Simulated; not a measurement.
**Sn: a trial structure relaxed**

Aim: relax Sn from this start, random cell with space group Cmmm (No. 65), and see where it ends.

Program: an electronic-structure code. Level of theory: DFT PBE, scalar-relativistic, plane waves, PAW. These are calculated values, not measurements.

**1. The structure to begin with**

Symmetry: Cmmm, No. 65, orthorhombic system. The conventional cell has a = 4.897 Å, b = 8.021 Å, c = 3.959 Å, α = 90.00°, β = 90.00°, γ = 90.00°. Sn (site symmetry m2m) has 3 Sn at 2.67 to 2.79 Å as nearest neighbours.

As a file:

```xyz
2
Lattice="2.4484 -4.0106 0.0000 2.4484 4.0106 0.0000 0.0000 0.0000 3.9593" Properties=species:S:1:pos:R:3 pbc="T T T"
Sn    2.4484    1.3369    1.9797
Sn    2.4484   -1.3369    1.9797
```

This is candidate A: random cell with space group Cmmm (No. 65).

**2. Rough relaxation on the coarse mesh (candidate A)**

Contents of input.yaml:

```yaml
crystal:
  lattice:
    - [2.4483951397, -4.010557948, 0.0]
    - [2.4483951397, 4.010557948, 0.0]
    - [0.0, 0.0, 3.9593124788]
  atoms:
    - { symbol: Sn, position: [0.33333, 0.66667, 0.5] }
    - { symbol: Sn, position: [0.66667, 0.33333, 0.5] }
basis:
  ecutwfc: 420
kpoints:
  mp_grid: { grid: [4, 4, 4] }
hamiltonian:
  xc: pbe
scf:
  occupations: { method: gaussian, width: 0.1 }
  lower_state_search: "off"
output:
  forces: true
  stress: true
  eigenvalues: true
relax:
  adjacent_minimum: "off"
  f_tol: 0.04
  max_steps: 70
  cell: { stress_tol: 0.4 }
```

What it wrote:

```text
Warning: RAYON_NUM_THREADS=1 ignored (pool sized by the plan → 1); use --threads N
Engine: dft, aarch64-unknown-linux-gnu
Pseudopotentials: kind: paw
Pseudopotential: Sn, paw, valence charge 14, recommended cutoff 420 eV (normal), Sn.paw
Functional definition: PBE
  parameter kappa = 0.804
  parameter beta = 0.06672455060314922
  exchange = pbe_x(kappa = kappa, mu = beta*pi^2/3)
  correlation = pbe_c(beta = beta)
Crystal: 2 atoms, lattice volume = 77.756 Å³
Basis set: ecut = 420 eV, 1525 PW (Γ), exchange–correlation on 64×64×54 points (8 copies of the dense FFT grid, shifted against one another)
Bands: 18, of which v1, the nominal top of the filled ones, is band 14 counted from 1 (13 counted from 0)
Symmetry: 8 space group operations
Space group: Cmmm (ITA 65), of the structure as read, at distance tolerance 4.3e-5 Å
k-points: 21 of 64
Non-local potential: Sn, projectors of the file, l = 0: 2, l = 1: 2, l = 2: 2, l = 3: 2
PAW form: soft (Blöchl's): semilocal exchange-correlation on the pseudo side does not see the compensation charge
PAW one-centre angular grid: Sn, 590 points (default); XC on 64 Gauss nodes
Initial density: superposition of atomic densities (neutral atoms: chi_scale 0, normalization atom), corrected by the library's trained network
Initial wavefunctions: pseudopotential atomic-orbital guess
Functional: x = pbe(κ = 0.804, μ = 0.2195149727645171), c = pbe(β = 0.06672455060314922)
SCF iter   1: F=—  HF=-12047.534762 eV  |F-HF|=—  |Δ(HF+E_count)|=         —  Δρ=2.66e-3  dr2=9.63e-3  ethr=1.77e-3  ⟨swp⟩=6.0  Hψ=2019  notcnv=0
preconditioner: auto → Kerker (q_TF=auto, 2.301 Å⁻¹)  [metal: Δε(μ)=0.061 eV  Ē_g=19.820 eV  σ=0.100 eV  W_gap=0.33  n_scr=20 (ndim 8)  ℏωp=22.3 eV  f_vac=0.105  D(μ)=0.81/eV (n_scr^D=0)]
SCF iter   2: F=—  HF=-12047.532848 eV  |F-HF|=—  |Δ(HF+E_count)|=   1.91e-3  Δρ=1.67e-3  dr2=5.52e-3  ethr=3.44e-5  ⟨swp⟩=1.6  Hψ=685  notcnv=0
SCF iter   3: F=—  HF=-12047.532102 eV  |F-HF|=—  |Δ(HF+E_count)|=   7.46e-4  Δρ=9.10e-4  dr2=8.75e-4  ethr=1.97e-5  ⟨swp⟩=3.0  Hψ=694  notcnv=0
SCF iter   4: F=—  HF=-12047.531781 eV  |F-HF|=—  |Δ(HF+E_count)|=   3.21e-4  Δρ=3.84e-4  dr2=2.19e-4  ethr=3.13e-6  ⟨swp⟩=2.3  Hψ=678  notcnv=0
SCF iter   5: F=—  HF=-12047.531824 eV  |F-HF|=—  |Δ(HF+E_count)|=   4.28e-5  Δρ=2.14e-4  dr2=2.70e-5  ethr=7.82e-7  ⟨swp⟩=2.0  Hψ=674  notcnv=0
SCF iter   6: F=—  HF=-12047.531843 eV  |F-HF|=—  |Δ(HF+E_count)|=   1.91e-5  Δρ=3.14e-5  dr2=1.49e-6  ethr=9.64e-8  ⟨swp⟩=2.0  Hψ=675  notcnv=0
SCF iter   7: F=—  HF=-12047.531847 eV  |F-HF|=—  |Δ(HF+E_count)|=   3.69e-6  Δρ=1.57e-5  dr2=2.10e-7  ethr=5.32e-9  ⟨swp⟩=2.0  Hψ=465  notcnv=0
SCF iter   8: F=-12047.531847 eV  HF=-12047.531847 eV  |F-HF|=5.34e-9  |Δ(HF+E_count)|=   1.51e-7  Δρ=4.72e-6  dr2=2.53e-8  ethr=3.57e-10  ⟨swp⟩=6.5  Hψ=1641  notcnv=0
SCF 1 converged in 8 iterations: F = -12047.531847 eV  dr2 = 2.53e-8
relax step   1: F+E_penalty+E_count = -12047.53184712 eV  Δ(F+E_penalty+E_count) = +0.000e0 eV  max|allowed force component| = 8.280e-1 eV/Å  Δτ_max = 0.0000 Å  P = +1.416 GPa  Ω = 77.756 Å³  (8 SCF iters, dr2 threshold 1.00e-7 eV, accepted)
Crystal: 2 atoms, lattice volume = 77.896 Å³
Basis set: ecut = 420 eV, 1521 PW (Γ), exchange–correlation on 64×64×54 points (8 copies of the dense FFT grid, shifted against one another)
Initial density: handed on by an earlier stage of this run
Initial wavefunctions: those handed on with the density
iter 1 solved again at ethr=1.92e-5 eV; its pass at ethr=3.10e-3 eV (dr2=5.39e-3 eV) is discarded
SCF iter   1: F=—  HF=-12047.681276 eV  |F-HF|=—  |Δ(HF+E_count)|=         —  Δρ=3.40e-3  dr2=5.80e-3  ethr=1.92e-5  ⟨swp⟩=2.3  Hψ=2767  notcnv=0
preconditioner: auto → LDOS  [insulator: Δε(μ)=0.192 eV  Ē_g=19.739 eV  σ=0.100 eV  W_gap=0.72  n_scr=20 (ndim 8)  ℏωp=22.3 eV  f_vac=0.115  D(μ)=1.47/eV (n_scr^D=8)  ε∞_Penn≈2.3  β→1.0]
SCF iter   2: F=—  HF=-12047.681683 eV  |F-HF|=—  |Δ(HF+E_count)|=   4.06e-4  Δρ=1.57e-3  dr2=1.81e-3  ethr=1.92e-5  ⟨swp⟩=2.0  Hψ=694  notcnv=0
SCF iter   3: F=—  HF=-12047.681130 eV  |F-HF|=—  |Δ(HF+E_count)|=   5.52e-4  Δρ=5.55e-4  dr2=3.51e-4  ethr=6.48e-6  ⟨swp⟩=2.0  Hψ=675  notcnv=0
SCF iter   4: F=—  HF=-12047.681056 eV  |F-HF|=—  |Δ(HF+E_count)|=   7.40e-5  Δρ=1.63e-4  dr2=2.59e-5  ethr=1.25e-6  ⟨swp⟩=2.0  Hψ=646  notcnv=0
SCF iter   5: F=—  HF=-12047.681056 eV  |F-HF|=—  |Δ(HF+E_count)|=   5.17e-7  Δρ=4.50e-5  dr2=2.22e-6  ethr=9.24e-8  ⟨swp⟩=2.0  Hψ=673  notcnv=0
SCF iter   6: F=-12047.681055 eV  HF=-12047.681055 eV  |F-HF|=3.28e-8  |Δ(HF+E_count)|=   5.93e-7  Δρ=9.48e-6  dr2=7.55e-8  ethr=7.14e-10  ⟨swp⟩=5.9  Hψ=2060  notcnv=0
SCF 2 converged in 6 iterations: F = -12047.681055 eV  dr2 = 7.55e-8
relax step   2: F+E_penalty+E_count = -12047.68105506 eV  Δ(F+E_penalty+E_count) = -1.492e-1 eV  max|allowed force component| = 4.627e-1 eV/Å  Δτ_max = 0.0673 Å  P = -0.556 GPa  Ω = 77.896 Å³  energy of the carried Pulay correction = -2.204e-5 eV  (6 SCF iters, dr2 threshold 2.00e-7 eV, accepted)
Crystal: 2 atoms, lattice volume = 74.263 Å³
Basis set: ecut = 420 eV, 1419 PW (Γ), exchange–correlation on 64×64×54 points (8 copies of the dense FFT grid, shifted against one another)
iter 1 solved again at ethr=3.08e-5 eV; its pass at ethr=3.10e-3 eV (dr2=8.61e-3 eV) is discarded
SCF iter   1: F=—  HF=-12047.754399 eV  |F-HF|=—  |Δ(HF+E_count)|=         —  Δρ=2.16e-3  dr2=8.04e-3  ethr=3.08e-5  ⟨swp⟩=1.9  Hψ=2430  notcnv=0
preconditioner: auto → LDOS  [metal: Δε(μ)=0.022 eV  Ē_g=19.813 eV  σ=0.100 eV  W_gap=0.12  n_scr=16 (ndim 8)  ℏωp=22.8 eV  f_vac=0.104  D(μ)=3.40/eV (n_scr^D=26)  β→1.0]
SCF iter   2: F=—  HF=-12047.752553 eV  |F-HF|=—  |Δ(HF+E_count)|=   1.85e-3  Δρ=1.45e-3  dr2=1.81e-3  ethr=2.87e-5  ⟨swp⟩=2.0  Hψ=679  notcnv=0
SCF iter   3: F=—  HF=-12047.752367 eV  |F-HF|=—  |Δ(HF+E_count)|=   1.85e-4  Δρ=6.74e-4  dr2=5.68e-4  ethr=6.46e-6  ⟨swp⟩=2.0  Hψ=677  notcnv=0
SCF iter   4: F=—  HF=-12047.752272 eV  |F-HF|=—  |Δ(HF+E_count)|=   9.48e-5  Δρ=2.46e-4  dr2=1.01e-4  ethr=2.03e-6  ⟨swp⟩=2.5  Hψ=682  notcnv=0
SCF iter   5: F=—  HF=-12047.752248 eV  |F-HF|=—  |Δ(HF+E_count)|=   2.39e-5  Δρ=8.01e-5  dr2=8.02e-6  ethr=3.61e-7  ⟨swp⟩=3.0  Hψ=685  notcnv=0
SCF iter   6: F=—  HF=-12047.752246 eV  |F-HF|=—  |Δ(HF+E_count)|=   1.94e-6  Δρ=1.56e-5  dr2=2.81e-7  ethr=2.86e-8  ⟨swp⟩=2.0  Hψ=671  notcnv=0
SCF iter   7: F=-12047.752247 eV  HF=-12047.752247 eV  |F-HF|=9.41e-9  |Δ(HF+E_count)|=   2.69e-7  Δρ=4.65e-6  dr2=3.05e-8  ethr=7.14e-10  ⟨swp⟩=6.8  Hψ=1664  notcnv=0
SCF 3 converged in 7 iterations: F = -12047.752247 eV  dr2 = 3.05e-8
relax step   3: F+E_penalty+E_count = -12047.75224678 eV  Δ(F+E_penalty+E_count) = -7.119e-2 eV  max|allowed force component| = 2.248e-1 eV/Å  Δτ_max = 0.0218 Å  P = +0.466 GPa  Ω = 74.263 Å³  energy of the carried Pulay correction = +5.644e-4 eV  (7 SCF iters, dr2 threshold 2.00e-7 eV, accepted)
[... from here on, the SCF cycles and remarks between the steps are left out ...]
relax step   4: F+E_penalty+E_count = -12047.82571180 eV  Δ(F+E_penalty+E_count) = -7.347e-2 eV  max|allowed force component| = 3.034e-1 eV/Å  Δτ_max = 0.0317 Å  P = +0.490 GPa  Ω = 72.258 Å³  energy of the carried Pulay correction = +9.001e-4 eV  (6 SCF iters, dr2 threshold 2.00e-7 eV, accepted)
relax step   5: F+E_penalty+E_count = -12047.92784425 eV  Δ(F+E_penalty+E_count) = -1.021e-1 eV  max|allowed force component| = 1.834e-1 eV/Å  Δτ_max = 0.0074 Å  P = +0.901 GPa  Ω = 70.145 Å³  energy of the carried Pulay correction = +1.264e-3 eV  (6 SCF iters, dr2 threshold 2.00e-7 eV, accepted)
relax step   6: F+E_penalty+E_count = -12048.11772559 eV  Δ(F+E_penalty+E_count) = -1.899e-1 eV  max|allowed force component| = 7.948e-2 eV/Å  Δτ_max = 0.0090 Å  P = +1.342 GPa  Ω = 68.877 Å³  energy of the carried Pulay correction = +1.487e-3 eV  (5 SCF iters, dr2 threshold 2.00e-7 eV, accepted)
relax step   7: F+E_penalty+E_count = -12048.14216194 eV  Δ(F+E_penalty+E_count) = -2.444e-2 eV  max|allowed force component| = 1.153e-1 eV/Å  Δτ_max = 0.0070 Å  P = +3.852 GPa  Ω = 67.390 Å³  energy of the carried Pulay correction = +1.754e-3 eV  (6 SCF iters, dr2 threshold 2.00e-7 eV, accepted)
relax step   8: F+E_penalty+E_count = -12048.20698098 eV  Δ(F+E_penalty+E_count) = -6.482e-2 eV  max|allowed force component| = 2.409e-2 eV/Å  Δτ_max = 0.0214 Å  P = -0.803 GPa  Ω = 73.767 Å³  energy of the carried Pulay correction = +6.466e-4 eV  (6 SCF iters, dr2 threshold 2.00e-7 eV, accepted)
relax step   9: F+E_penalty+E_count = -12048.21411008 eV  Δ(F+E_penalty+E_count) = -7.129e-3 eV  max|allowed force component| = 5.626e-3 eV/Å  Δτ_max = 0.0484 Å  P = +0.064 GPa  Ω = 72.607 Å³  energy of the carried Pulay correction = +8.411e-4 eV  (6 SCF iters, dr2 threshold 2.00e-7 eV, accepted)
relax step  10: F+E_penalty+E_count = -12048.21470463 eV  Δ(F+E_penalty+E_count) = -5.945e-4 eV  max|allowed force component| = 1.348e-2 eV/Å  Δτ_max = 0.0087 Å  P = +0.075 GPa  Ω = 72.426 Å³  energy of the carried Pulay correction = +8.717e-4 eV  (5 SCF iters, dr2 threshold 2.00e-7 eV, accepted)
Basis set: ecut = 420 eV, 1431 PW (Γ), exchange–correlation on 72×72×40 points (8 copies of the dense FFT grid, shifted against one another)
Initial wavefunctions: pseudopotential atomic-orbital guess (no wavefunctions were taken with the density)
iter 1 solved again at ethr=3.02e-7 eV; its pass at ethr=3.10e-3 eV (dr2=8.45e-5 eV) is discarded
SCF iter   1: F=—  HF=-12048.217965 eV  |F-HF|=—  |Δ(HF+E_count)|=         —  Δρ=1.41e-4  dr2=3.34e-6  ethr=3.02e-7  ⟨swp⟩=2.4  Hψ=2822  notcnv=0
preconditioner: auto → LDOS  [metal: Δε(μ)=0.039 eV  Ē_g=19.957 eV  σ=0.100 eV  W_gap=0.22  n_scr=8 (ndim 8)  ℏωp=23.1 eV  f_vac=0.131  D(μ)=1.02/eV (n_scr^D=6)  β→1.0]
SCF iter   2: F=—  HF=-12048.217984 eV  |F-HF|=—  |Δ(HF+E_count)|=   1.88e-5  Δρ=3.31e-5  dr2=6.09e-7  ethr=1.19e-8  ⟨swp⟩=2.0  Hψ=676  notcnv=0
SCF iter   3: F=—  HF=-12048.217984 eV  |F-HF|=—  |Δ(HF+E_count)|=   3.10e-8  Δρ=1.07e-5  dr2=6.75e-8  ethr=2.18e-9  ⟨swp⟩=2.0  Hψ=676  notcnv=0
SCF iter   4: F=—  HF=-12048.217984 eV  |F-HF|=—  |Δ(HF+E_count)|=   3.98e-9  Δρ=1.93e-6  dr2=1.78e-9  ethr=2.41e-10  ⟨swp⟩=2.0  Hψ=676  notcnv=0
SCF iter   5: F=-12048.217984 eV  HF=-12048.217984 eV  |F-HF|=1.49e-10  |Δ(HF+E_count)|=   1.99e-9  Δρ=6.32e-7  dr2=3.80e-10  ethr=4.57e-12  ⟨swp⟩=5.7  Hψ=1638  notcnv=0
SCF 11 converged in 5 iterations: F = -12048.217984 eV  dr2 = 3.80e-10
relax step  11: F+E_penalty+E_count = -12048.21798419 eV  Δ(F+E_penalty+E_count) = -3.280e-3 eV  max|allowed force component| = 1.557e-2 eV/Å  Δτ_max = 0.0000 Å  P = +0.147 GPa  Ω = 72.426 Å³  stress off target by 3.56e-1 GPa  SCF on the basis re-selected at this cell (its energy is not comparable with the rows above)  (5 SCF iters)
basis re-selected at this cell: Δ(F+E_penalty+E_count) = -3.280e-3 eV, ΔP = +0.073 GPa vs the last step (what re-selecting the basis moved, of the pressure what is left beyond the Pulay correction that the steps carried, after the strain that the cell walked since its last selection, with what the two solves' SCF thresholds leave and, on support functions, any second-order correction that the steps lacked; it is no measure of the basis error at this ecutwfc). The dense FFT grid was sized anew with the basis: this SCF ran on 36×36×20 points, the steps before it on 32×32×27, so part of this shift can come from that change (see relax.cell in the input reference). This SCF's stress stands 3.56e-1 GPa from its target on what of the cell is left free (relax.cell.stress_tol is 4.00e-1 GPa) and its largest allowed force component is 1.56e-2 eV/Å (relax.f_tol is 4.00e-2 eV/Å): within both
SCF converged after 5 iterations
Free energy (F): -12048.217984 eV
Harris-Foulkes:  -12048.217984 eV  (|F-HF|=1.49e-10)
Internal energy: -12048.212864 eV  (E = F + TS)
E sigma→0 (E₀):  -12048.215424 eV
Entropy (-TS):   -0.005120 eV (-2.560 meV/atom)
Fermi energy:    7.203582 eV
--- Per-component energies (eV) ---
  E_band       = -266.988060
  E_kinetic    = 372.066389
  E_local      = -2428.299939  (includes V_loc(G=0)·N_el)
  E_nonlocal   = -64.859145
  E_hartree    = 1377.350423
  E_xc         = -764.415290
  E_vxc        = -191.042897  (∫ρ·V_xc dr)
  E_paw        = -8271.942626  (= ΣΔE_a)
  E_vpaw       = -709.553290  (= ΣTr[D̂ρ^β])
  E_aug_tail   = -0.000001  (compensation charges beyond the density's cutoff)
  E_ewald      = -2268.112676
  E_smearing   = -0.005120  (= −TS)
  E_closure    = -0.000000  (closes the sum)
  Σ components = -12048.217984   (vs F -12048.217984, Δ=0.00e0)
--- Forces (eV/Å), atoms counted from 1 ---
  atom   1  Sn     0.00000000     0.01557329     0.00000000
  atom   2  Sn     0.00000000    -0.01557329     0.00000000
  max |Σ_I F_I| component: 3.47e-18 eV/Å
--- Stress (GPa, compression-positive) ---
        0.297011       0.000000       0.000000
        0.000000       0.355624       0.000000
        0.000000       0.000000      -0.210661
  P = ⅓ Tr σ = 0.1473 GPa (1.473 kbar)
--- Band table (eV; the first three rows and the last of 21) ---
  k-point 0: bands = ["-14.7548", "-14.6512", "-14.4251", "-14.4188", "-14.3270", "-14.3262", "-14.3246", "-14.3209", "-14.2697", "-14.2669", "-3.2445", "1.2740", "4.6007", "4.6438", "7.9331", "7.9390", "11.0727", "14.5121"]
  k-point 1: bands = ["-14.5083", "-14.4317", "-14.4289", "-14.4102", "-14.4047", "-14.3851", "-14.3572", "-14.3545", "-14.3147", "-14.3096", "-2.1059", "2.3722", "5.7176", "5.7608", "7.9712", "9.0593", "9.0635", "12.1253"]
  k-point 2: bands = ["-14.5273", "-14.5251", "-14.4416", "-14.4386", "-14.4021", "-14.3961", "-14.3051", "-14.3001", "-14.2594", "-14.1123", "0.6068", "2.8041", "5.7540", "6.1614", "7.5903", "7.6333", "11.2582", "11.2696"]
  k-point 20: bands = ["-14.5325", "-14.5076", "-14.4627", "-14.4451", "-14.4345", "-14.4313", "-14.3282", "-14.2526", "-14.1666", "-14.1416", "1.6446", "2.8324", "3.6886", "4.6758", "6.8678", "9.0136", "11.5457", "11.6336"]
--- Relaxed structure (10 steps of the walk, 10 accepted, 1 SCFs on fresh bases) ---
  F+E_penalty+E_count = -12048.21798419 eV   max|allowed force component| = 1.557e-2 eV/Å   (the final SCF, on the basis selected at the relaxed cell)
  cell:  # Å, volume = 72.4256 Å³
    - [2.6923403669031782, -4.618344083776631, 0.0]
    - [2.6923403669031782, 4.618344083776631, 0.0]
    - [0.0, 0.0, 2.912366765079597]
  atoms:
    - { symbol: Sn, position: [0.3326883801169001, 0.6673116198831002, 0.5000000000000001] }
    - { symbol: Sn, position: [0.6673116198831002, 0.3326883801169001, 0.5000000000000001] }
```

It took 20 s on 1 thread of an Arm CPU, shared host; peak memory 0.33 GiB.

The steps of the relaxation:

```
step  energy from step 1 (eV/cell)  largest force component (eV/Å)  pressure (GPa)  volume (Å³)
   1                        0.0000                          0.8280            1.42        77.76
   2                       -0.1492                          0.4627           -0.56        77.90
   3                       -0.2204                          0.2248            0.47        74.26
   4                       -0.2939                          0.3034            0.49        72.26
   5                       -0.3960                          0.1834            0.90        70.14
   6                       -0.5859                          0.0795            1.34        68.88
   7                       -0.6103                          0.1153            3.85        67.39
   8                       -0.6751                          0.0241           -0.80        73.77
   9                       -0.6823                          0.0056            0.06        72.61
  10                       -0.6829                          0.0135            0.07        72.43
  11                       -0.6861                          0.0156            0.15        72.43
```

Step 1 is the start. Step 11 repeats the geometry before it on a plane-wave basis chosen anew for that cell, so its energy need not be comparable with the rows above.

Lengths and angles in the start's conventional setting:

|  | before | after | change |
| --- | --- | --- | --- |
| a (Å) | 4.897 | 5.385 | +10.0 % |
| b (Å) | 8.021 | 9.237 | +15.2 % |
| c (Å) | 3.959 | 2.912 | -26.4 % |
| volume (Å³/atom) | 38.88 | 36.21 | -6.9 % |
| shortest distance (Å) | 2.674 | 2.912 | +8.9 % |
| space group (0.01 Å) | Cmmm | Cmmm | same |

Forces and stress were held to the start's 8 operations: a distortion of lower symmetry was not tested.

(Part 1 of 3 ends here.)
